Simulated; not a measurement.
# PaF2 (fluorite): from the first guess to the electronic structure, part 4 of 4

What volume does PaF2 (fluorite) take, and is it a metal or an insulator at this level? The pressure is brought towards zero step by step, and the electronic structure follows. The start comes from a prototype table, not from a measured structure.

DFT PBEsol, scalar-relativistic, plane waves, PAW. The steps go on from the part before.

## (12) A single point with the electronic structure

input.yaml reads:

```yaml
crystal:
  lattice:
    - [0.0, 2.8426057823, 2.8426057823]
    - [2.8426057823, 0.0, 2.8426057823]
    - [2.8426057823, 2.8426057823, 0.0]
  atoms:
    - { symbol: Pa, position: [0.0, 0.0, 0.0], spin: 1.03 }
    - { symbol: F, position: [0.25, 0.25, 0.25] }
    - { symbol: F, position: [0.75, 0.75, 0.75] }
basis:
  ecutwfc: 420
  ecutrho_ratio: 4
kpoints:
  mp_grid: { grid: [10, 10, 10] }
  band_path:
    path:
      - [[0.0, 0.0, 0.0], [0.5, 0.0, 0.5], [0.625, 0.25, 0.625]]
      - [[0.375, 0.375, 0.75], [0.0, 0.0, 0.0], [0.5, 0.5, 0.5], [0.5, 0.25, 0.75], [0.5, 0.0, 0.5]]
    npoints: 14
hamiltonian:
  xc: pbesol
scf:
  occupations: { method: gaussian, width: 0.05 }
  lower_state_search: "off"
  n_extra_bands: 18
output:
  forces: true
  stress: true
  eigenvalues: true
  populations: true
  hubbard: { sites: [{ species: Pa, l: f }] }
  dos: { projected: true, de: 0.02, nscf_kmesh: { grid: [15, 15, 15] } }
  bader: false
  write_density: true
  write_potential: true
  elf: true
  volumetric_format: npy
magnetization:
  spin_polarized: true
checkpoint:
  read: start.run
  write: ck
  compress: false
  write_wavefunctions: false
  write_every: 100000
```

It reads its starting density from start.run, saved by an earlier run on this cell.

Command:

```console
$ dft run input.yaml --threads 4 --pin off --max-ram 4096MiB --backend cpu --events-out ev --progress --plain --runs-dir out
```

The program printed:

```text
Warning: RAYON_NUM_THREADS=4 ignored (pool sized by the plan → 4); use --threads N
Pa: projections on atomic orbitals take those of the free atom [Xe 4f14 5d10] 5f2 6s2 6p6 6d1 7s2, of charge +0.00 (hamiltonian.pseudopotentials.projection_atoms); the dataset's partial waves leave at most 6.5e-5 of an orbital's norm unspanned inside its sphere
scf.n_extra_bands = 18 over 14 filled bands (N_el = 27.0): the run solves 32 bands
Engine: dft, x86_64-unknown-linux-gnu
Pseudopotentials: kind: paw
Pseudopotential: Pa, paw, valence charge 13, recommended cutoff 420 eV (normal), Pa.paw
Pseudopotential: F, paw, valence charge 7, recommended cutoff 420 eV (normal), F.paw
Functional definition: PBEsol
  exchange = pbesol_x
  correlation = pbesol_c
Crystal: 3 atoms, lattice volume = 45.939 Å³
Basis set: ecut = 420 eV, 893 PW (Γ), exchange–correlation on 54×54×54 points (8 copies of the dense FFT grid, shifted against one another)
Bands: 32, of which v1, the nominal top of the filled ones, is band 14 counted from 1 (13 counted from 0)
Symmetry: 48 space group operations
Space group: Fm-3m (ITA 225), of the structure as read, at distance tolerance 3.6e-5 Å
Magnetic group: BNS 225.116 (UNI 1618), of the structure as read, at distance tolerance 3.6e-5 Å
k-points: 47 of 1000
Non-local potential: Pa, projectors of the file, l = 0: 3, l = 1: 2, l = 2: 2, l = 3: 3
Non-local potential: F, projectors of the file, l = 0: 2, l = 1: 2, l = 2: 1
PAW form: soft (Blöchl's): semilocal exchange-correlation on the pseudo side does not see the compensation charge
PAW frozen core: Pa, regenerated for the run's functional, and the local potential with it (the file was generated under x = pbe(κ = 0.804, μ = 0.2195149727645171), c = pbe(β = 0.06672455060314922))
PAW frozen core: F, regenerated for the run's functional, and the local potential with it (the file was generated under x = pbe(κ = 0.804, μ = 0.2195149727645171), c = pbe(β = 0.06672455060314922))
PAW one-centre angular grid: Pa, 590 points (default); XC on 64 Gauss nodes
PAW one-centre angular grid: F, 110 points (default); XC on 64 Gauss nodes
Initial density: read from a saved state, or passed on in memory by an earlier SCF of this step, an earlier step, the calling program or the single point that the run made first
Stability of the state it starts from, as read at its close in the collinear treatment: not read negative (Ritz values of 1 − χ₀K, real part plus size of imaginary part, from 0.54 to 0.74, by its mixing steps under the symmetry group of the SCF that read it); its run was given moments
Starting moments: Σ|m| = 1.03 μB on 1 of 3 sites; this step starts from the density that it was given
Initial wavefunctions: pseudopotential atomic-orbital guess
Functional: x = pbesol(κ = 0.804, μ = 0.12345679012345678), c = pbesol(β = 0.046)
iter 1 solved again at ethr=6.84e-9 eV; its pass at ethr=3.10e-3 eV (dr2=1.85e-6 eV) is discarded
SCF iter   1: F=—  HF=-15069.523595 eV  |F-HF|=—  |Δ(HF+E_count)|=         —  Δρ=6.72e-7 (↑6.72e-7 ↓4.65e-7)  dr2=5.99e-10  dr2_m=5.23e-11  M=1.192 μB ∫|m|=1.209 μB  β_m=0.30  ethr=6.84e-9  ⟨swp⟩=3.7  Hψ=23161  notcnv=0
preconditioner: auto → Kerker (q_TF=auto, 2.497 Å⁻¹)  [metal: Δε(μ)=0.005 eV  Ē_g=17.379 eV  σ=0.050 eV  W_gap=0.06  n_scr=14 (ndim 8)  ℏωp=25.1 eV  f_vac=0.000  D(μ)=6.25/eV (n_scr^D=112)]
spin=Collinear: Kerker preconditioning applied to the charge; magnetization (m = ρ↑ − ρ↓) channel mixes plain (no charge-response kernel on spin).
SCF iter   2: F=-15069.523595 eV  HF=-15069.523595 eV  |F-HF|=7.28e-12  |Δ(HF+E_count)|=   4.77e-9  Δρ=3.56e-7 (↑3.56e-7 ↓1.57e-7)  dr2=5.67e-11  dr2_m=1.61e-11  M=1.192 μB ∫|m|=1.209 μB  ethr=2.22e-12  ⟨swp⟩=9.3  Hψ=14099  notcnv=0
SCF 1 converged in 2 iterations: F = -15069.523595 eV  dr2 = 5.67e-11
NSCF: frozen V_eff on 86 k-points
NSCF: frozen V_eff on 120 k-points
SCF converged after 2 iterations
Magnetization: 1.1916 μB (14.0958 up, 12.9042 down)
Absolute magnetization: 1.2090 μB (∫|ρ↑−ρ↓|, with the PAW one-centre terms)
Spin contamination: 0.0053 ħ² per cell (⟨S²⟩ above its minimum at these occupations)
Per-site moments (μB) at R_I (Å): [(0.934947883469191, 1.015479638421739), (0.009551751274035855, 1.0154796384217393), (0.009551751274035979, 1.015479638421739)]
Free energy (F): -15069.523595 eV
Harris-Foulkes:  -15069.523595 eV  (|F-HF|=7.28e-12)
Internal energy: -15069.515785 eV  (E = F + TS)
E sigma→0 (E₀):  -15069.519690 eV
Entropy (-TS):   -0.007810 eV (-2.603 meV/atom)
Fermi energy:    15.072715 eV
--- Per-component energies (eV) ---
  E_band       = -19.029418
  E_kinetic    = 659.803324
  E_local      = -1521.526457  (includes V_loc(G=0)·N_el)
  E_nonlocal   = 358.229335
  E_hartree    = 553.767864
  E_xc         = -385.204626
  E_vxc        = -374.082545  (∫ρ·V_xc dr)
  E_paw        = -12679.626096  (= ΣΔE_a)
  E_vpaw       = -248.992891  (= ΣTr[D̂ρ^β])
  E_aug_tail   = 0.004148  (compensation charges beyond the density's cutoff)
  E_ewald      = -2055.205926
  E_core_change = 0.242648  (= ΣΔE_core)
  E_smearing   = -0.007810  (= −TS)
  E_closure    = 0.000000  (closes the sum)
  Σ components = -15069.523595   (vs F -15069.523595, Δ=0.00e0)
--- Forces (eV/Å), atoms counted from 1 ---
  atom   1  Pa     0.00000000    -0.00000000     0.00000000
  atom   2  F      0.00000000     0.00000000     0.00000000
  atom   3  F      0.00000000    -0.00000000     0.00000000
  max |Σ_I F_I| component: 1.62e-17 eV/Å
--- Stress (GPa, compression-positive) ---
       -0.000168      -0.000000       0.000000
        0.000000      -0.000168      -0.000000
        0.000000       0.000000      -0.000168
  P = ⅓ Tr σ = -0.0002 GPa (-0.002 kbar)
--- Band table (eV; the first three rows and the last of 94) ---
  k-point 0 ↑: bands = ["-28.0499", "-12.6639", "-12.2570", "-4.5948", "-4.5948", "-4.5948", "4.4291", "4.4291", "4.4291", "6.5256", "6.5256", "6.5256", "13.5515", "15.4580", "15.4580", "15.4580", "15.6404", "15.6404", "15.6404", "15.8201", "16.2359", "16.2359", "19.8835", "19.8835", "19.8835", "25.2915", "25.2915", "25.2915", "28.9435", "34.3614", "34.3614", "34.3614"]
  k-point 1 ↑: bands = ["-28.0428", "-12.6976", "-12.2768", "-4.6162", "-4.6162", "-4.5825", "4.4920", "4.4920", "4.5892", "6.4122", "6.5088", "6.5088", "13.8766", "15.3682", "15.3682", "15.4606", "15.5605", "15.6459", "15.6459", "15.8221", "16.3278", "16.3278", "19.7305", "19.8738", "19.8738", "24.5531", "25.5208", "25.5208", "29.8138", "33.6653", "33.6653", "34.2829"]
  k-point 2 ↑: bands = ["-28.0242", "-12.7772", "-12.3377", "-4.6712", "-4.6712", "-4.5437", "4.6547", "4.6547", "5.0110", "6.1572", "6.4713", "6.4713", "14.6521", "15.2166", "15.2166", "15.3937", "15.4675", "15.6652", "15.6652", "15.8403", "16.4687", "16.4687", "19.3591", "19.8508", "19.8508", "23.3356", "26.1879", "26.1879", "31.2948", "32.1856", "32.1856", "33.5366"]
  k-point 46 ↓: bands = ["-27.3306", "-12.9011", "-12.7214", "-4.6607", "-4.1997", "-3.8152", "4.7389", "5.9589", "6.2484", "6.2805", "6.2859", "6.3396", "14.1975", "15.6293", "15.7101", "15.9962", "16.0325", "16.0408", "16.4614", "16.4822", "17.6750", "17.8320", "18.5461", "20.5966", "22.9409", "24.4149", "24.6516", "25.1229", "29.8131", "30.2540", "31.3015", "32.8373"]
--- Löwdin populations: 3 sites ---
  site symbol       q [e]    m [muB]
     0     Pa     12.4502     1.1990
     1      F      7.2381    -0.0040
     2      F      7.2381    -0.0040
  spilling = 0.002728 (of n_electrons = 27.000000)
--- Occupation matrices: 1 shell (Löwdin-built; ε = 2.00e-2, provisional) ---
  Pa0 f_5F: site group Oh (m-3m)
  Pa0 f_5F up     Tr n = 1.6754  λ = 0.061 0.178 0.178 0.178 0.360 0.360 0.360  [xyz 1.00 (A2u 1.00) A2u(1.00) | 3× z3 0.33 (T1u 1.00) T1u(1.00) | 3× z(x2-y2) 0.33 (T2u 1.00) T2u(1.00)]
  Pa0 f_5F dn     Tr n = 0.5086  λ = 0.017 0.017 0.017 0.058 0.133 0.133 0.133  [3× z(x2-y2) 0.33 (T2u 1.00) T2u(1.00) | xyz 1.00 (A2u 1.00) A2u(1.00) | 3× z3 0.33 (T1u 1.00) T1u(1.00)]
  Tr n, λ and their labels are of the run-group-symmetrised matrices; stabiliser: 48 of 96 elements of G0×{1,Θ} (closed), max defect 1.1e-15 at τ = 4.2e-3
```

Run time: 2 s. Hardware: 4 threads of AMD EPYC 9R45 (Zen 5), shared host; peak memory 0.53 GiB.

Read off: volume 15.313 Å³/atom, pressure 0.00 GPa, metallic, moments in the atoms' spheres Pa 0.93 μB.

Levels next to the Fermi level at the named points, in eV from the Fermi level:

```csv
point,filled,empty
Γ ↑,-8.55 -8.55 -1.52,0.39 0.39 0.39
X ↑,-8.69 -0.86 -0.44,0.02 0.02 0.54
U ↑,-8.56 -1.02 -0.23,0.07 0.09 0.48
K ↑,-8.56 -1.02 -0.23,0.07 0.09 0.48
L ↑,-0.60 -0.04 -0.04,0.41 0.70 0.70
W ↑,-1.09 -0.10 -0.10,0.23 0.45 0.45
Γ ↓,-8.52 -8.52 -1.38,0.99 0.99 0.99
X ↓,-8.73 -8.68 -0.73,0.32 0.57 0.57
U ↓,-8.76 -8.54 -0.82,0.53 0.64 0.83
K ↓,-8.76 -8.54 -0.82,0.53 0.64 0.83
L ↓,-8.58 -8.58 -0.27,0.70 0.70 1.18
W ↓,-8.78 -8.75 -0.89,0.62 0.62 0.92
```

Bands that cross the Fermi level on the path (counted from 0), with the number of crossings: 13 ↑: 3, 14 ↑: 2, 12 ↓: 6.

The density of states, summed over windows 1 eV wide (Fermi level at zero):

```csv
from,to,up,down,Pa 5f,Pa 6d
-7,-6,0.00,0.00,0.00,0.00
-6,-5,0.00,0.00,0.00,0.00
-5,-4,0.00,0.00,0.00,0.00
-4,-3,0.00,0.00,0.00,0.00
-3,-2,0.00,0.00,0.00,0.00
-2,-1,0.03,0.00,0.01,0.01
-1,0,1.80,0.88,1.59,0.76
0,1,5.26,3.19,7.73,0.39
1,2,1.72,4.28,4.10,1.41
2,3,1.20,1.51,0.16,2.07
3,4,0.86,0.88,0.05,1.24
4,5,1.06,0.24,0.01,1.04
5,6,0.70,1.56,0.00,1.66
```

Below -7 eV the file holds 10.4 more states, down to its end at -10 eV.

The projection uses the shells of the potentials' files: it has no valence p orbitals on Pa, so such weight is missing from the shares.

The shells' filling, with natural orbitals sorted by occupation:

```csv
shell,channel,electrons,over 0.8,0.2 to 0.8,under 0.2
Pa 5f (atom 1),up,1.68,0,3,4
Pa 5f (atom 1),down,0.51,0,0,7
```

Spin moments on the atoms, as numbers (put along z; the direction is arbitrary without spin–orbit coupling):

```csv
atom,x (μB),y (μB),z (μB)
Pa1,0.00,0.00,0.93
```

The maps below are laid out on this run's own conventional cell (a, b, c = 5.685, 5.685, 5.685 Å).

Density in a lattice plane of the grid's cell (edges 5.69 and 5.69 Å, at 0.250 of the third edge), which holds F.

Ten even steps from '0' (0.09 e/Å³) to '9' (12.24 e/Å³):
```
000000000000000000000000
000000000000000000000000
000001210000000001210000
000025652000000025652000
000037973000000037973000
000025652000000025652000
000001210000000001210000
000000000000000000000000
000000000000000000000000
000000000000000000000000
000000000000000000000000
000000000000000000000000
000001210000000001210000
000025652000000025652000
000037973000000037973000
000025652000000025652000
000001210000000001210000
000000000000000000000000
000000000000000000000000
000000000000000000000000
```
Columns run along the first of these edges and rows up along the second, over one cell in 24 and 20 even steps from the bottom left corner. Atoms in the plane (fractional): F at (0.25, 0.25), F at (0.75, 0.75), F at (0.25, 0.75), F at (0.75, 0.25).

ELF in the same plane.

Values, 12 rows by 12 columns:
```
0.16 0.09 0.21 0.41 0.22 0.09 0.16 0.09 0.21 0.41 0.21 0.09
0.05 0.21 0.78 0.80 0.78 0.22 0.05 0.21 0.78 0.80 0.78 0.21
0.04 0.41 0.80 0.52 0.80 0.41 0.04 0.41 0.80 0.52 0.80 0.41
0.05 0.21 0.78 0.80 0.78 0.21 0.05 0.22 0.78 0.80 0.78 0.21
0.16 0.09 0.21 0.41 0.21 0.09 0.16 0.09 0.22 0.41 0.21 0.09
0.30 0.16 0.05 0.04 0.05 0.16 0.30 0.16 0.05 0.04 0.05 0.16
0.16 0.09 0.21 0.41 0.21 0.09 0.16 0.09 0.21 0.41 0.22 0.09
0.05 0.21 0.78 0.80 0.78 0.21 0.05 0.21 0.78 0.80 0.78 0.22
0.04 0.41 0.80 0.52 0.80 0.41 0.04 0.41 0.80 0.52 0.80 0.41
0.05 0.22 0.78 0.80 0.78 0.21 0.05 0.21 0.78 0.80 0.78 0.21
0.16 0.09 0.22 0.41 0.21 0.09 0.16 0.09 0.21 0.41 0.21 0.09
0.30 0.16 0.05 0.04 0.05 0.16 0.30 0.16 0.05 0.04 0.05 0.16
```
Columns run along the first of these edges and rows up along the second, over one cell in 12 and 12 even steps from the bottom left corner. Atoms in the plane (fractional): F at (0.25, 0.25), F at (0.75, 0.75), F at (0.25, 0.75), F at (0.75, 0.25).

Both are smooth fields of the valence electrons: close to the nuclei they are not physical.

Spin density (up less down) in a lattice plane of the grid's cell (edges 5.69 and 5.69 Å, at 0.250 of the third edge), which holds F.

Ten even steps from ' ' (-0.01 e/Å³) to '@' (0.01 e/Å³):
```
####%%%%%%%%%%%%%%%%%%######%%%%%%%%%%%%%%%%%%##
@@%%####**********####%%@@%%####**********####%%
@@@@##**++======++**##@@@@@@##**++======++**##@@
@@%%##++==::..::==++##%%@@%%##++==::..::==++##%%
@@%%##++--..  ..--++##%%@@%%##++--..  ..--++##%%
@@%%##++==::..::==++##%%@@%%##++==::..::==++##%%
@@@@##**++======++**##@@@@@@##**++======++**##@@
@@%%####**********####%%@@%%####**********####%%
####%%%%%%%%%%%%%%%%%%######%%%%%%%%%%%%%%%%%%##
**##%%@@@@@@@@@@@@@@%%##**##%%@@@@@@@@@@@@@@%%##
####%%%%%%%%%%%%%%%%%%######%%%%%%%%%%%%%%%%%%##
@@%%####**********####%%@@%%####**********####%%
@@@@##**++======++**##@@@@@@##**++======++**##@@
@@%%##++==::..::==++##%%@@%%##++==::..::==++##%%
@@%%##++--..  ..--++##%%@@%%##++--..  ..--++##%%
@@%%##++==::..::==++##%%@@%%##++==::..::==++##%%
@@@@##**++======++**##@@@@@@##**++======++**##@@
@@%%####**********####%%@@%%####**********####%%
####%%%%%%%%%%%%%%%%%%######%%%%%%%%%%%%%%%%%%##
**##%%@@@@@@@@@@@@@@%%##**##%%@@@@@@@@@@@@@@%%##
```
Columns run along the first of these edges and rows up along the second, over one cell in 24 and 20 even steps from the bottom left corner. Atoms in the plane (fractional): F at (0.25, 0.25), F at (0.75, 0.75), F at (0.25, 0.75), F at (0.75, 0.25).

Maxima of ELF outside the ion cores: 0.90 between the atoms, 2.5 Å from F; 0.82 in the shell around F, 0.6 Å from F.

ELF in the plane through atom 1 (Pa) and two of its nearest F neighbours, 7.2 Å on a side, that atom in the middle and its first bond to the right.

Ten even steps from '0' (0.01) to '9' (0.89):
```
4665310112210000112222221
2111233211001355410147876
8411378863114888861277545
8621489984116865883365001
8611479984115888872377303
5200135553101478730157778
0000111112343211000011345
0146652115787774102575310
1488887227742487217888841
2687588337510157338857862
1488887127842477227888841
0135752014777875112566410
5431100001123432111110000
8777510378741013555310025
3037732788885114899741168
1005633885686114899841268
5457721688884113688731148
6787410145531001123321112
1222222110000122110135664
```
Atoms in the plane (Å from the middle): F (2.5, 0.0), Pa (3.3, 2.3), F (0.8, 2.3), F (-0.8, -2.3), Pa (0.0, 0.0), F (-2.5, 0.0), Pa (-3.3, -2.3).

## (13) Results

This closing draws on all 4 parts. Changes of volume or cell count from the first structure of part 1.

| quantity | value |
| --- | --- |
| space group | Fm-3m (No. 225) |
| conventional cell | a = 5.685 Å, b = 5.685 Å, c = 5.685 Å, α = 90.00°, β = 90.00°, γ = 90.00° |
| volume | 15.313 Å³/atom |
| pressure | 0.00 GPa |
| gap | none (metal) |
| states at the Fermi level | about 4.9 (mean within 0.5 eV; 7.4 at the level itself) per eV per cell |
| spin moments in spheres | Pa 0.93 μB |
| highest ELF outside the cores | 0.90, about 2.5 Å from F |

From the first run shown, the volume went from 19.17 to 15.31 Å³/atom (-20.1 %) in 9 runs, where the pressure is zero within 0.01 GPa. The largest moment went from 1.52 to 0.93 μB on the way, so the electronic state changed with volume. Only this one magnetic order is considered here. There is no gap at this level of theory; the largest share of the states at the Fermi level is Pa 5f (88 % of the projected weight). No U or exact exchange acts on the open f shell of Pa, so the metal found here may be the functional's error. Spin–orbit coupling is left out, though the cell holds Pa; in elements this heavy it can shift levels and gaps by tenths of an eV.
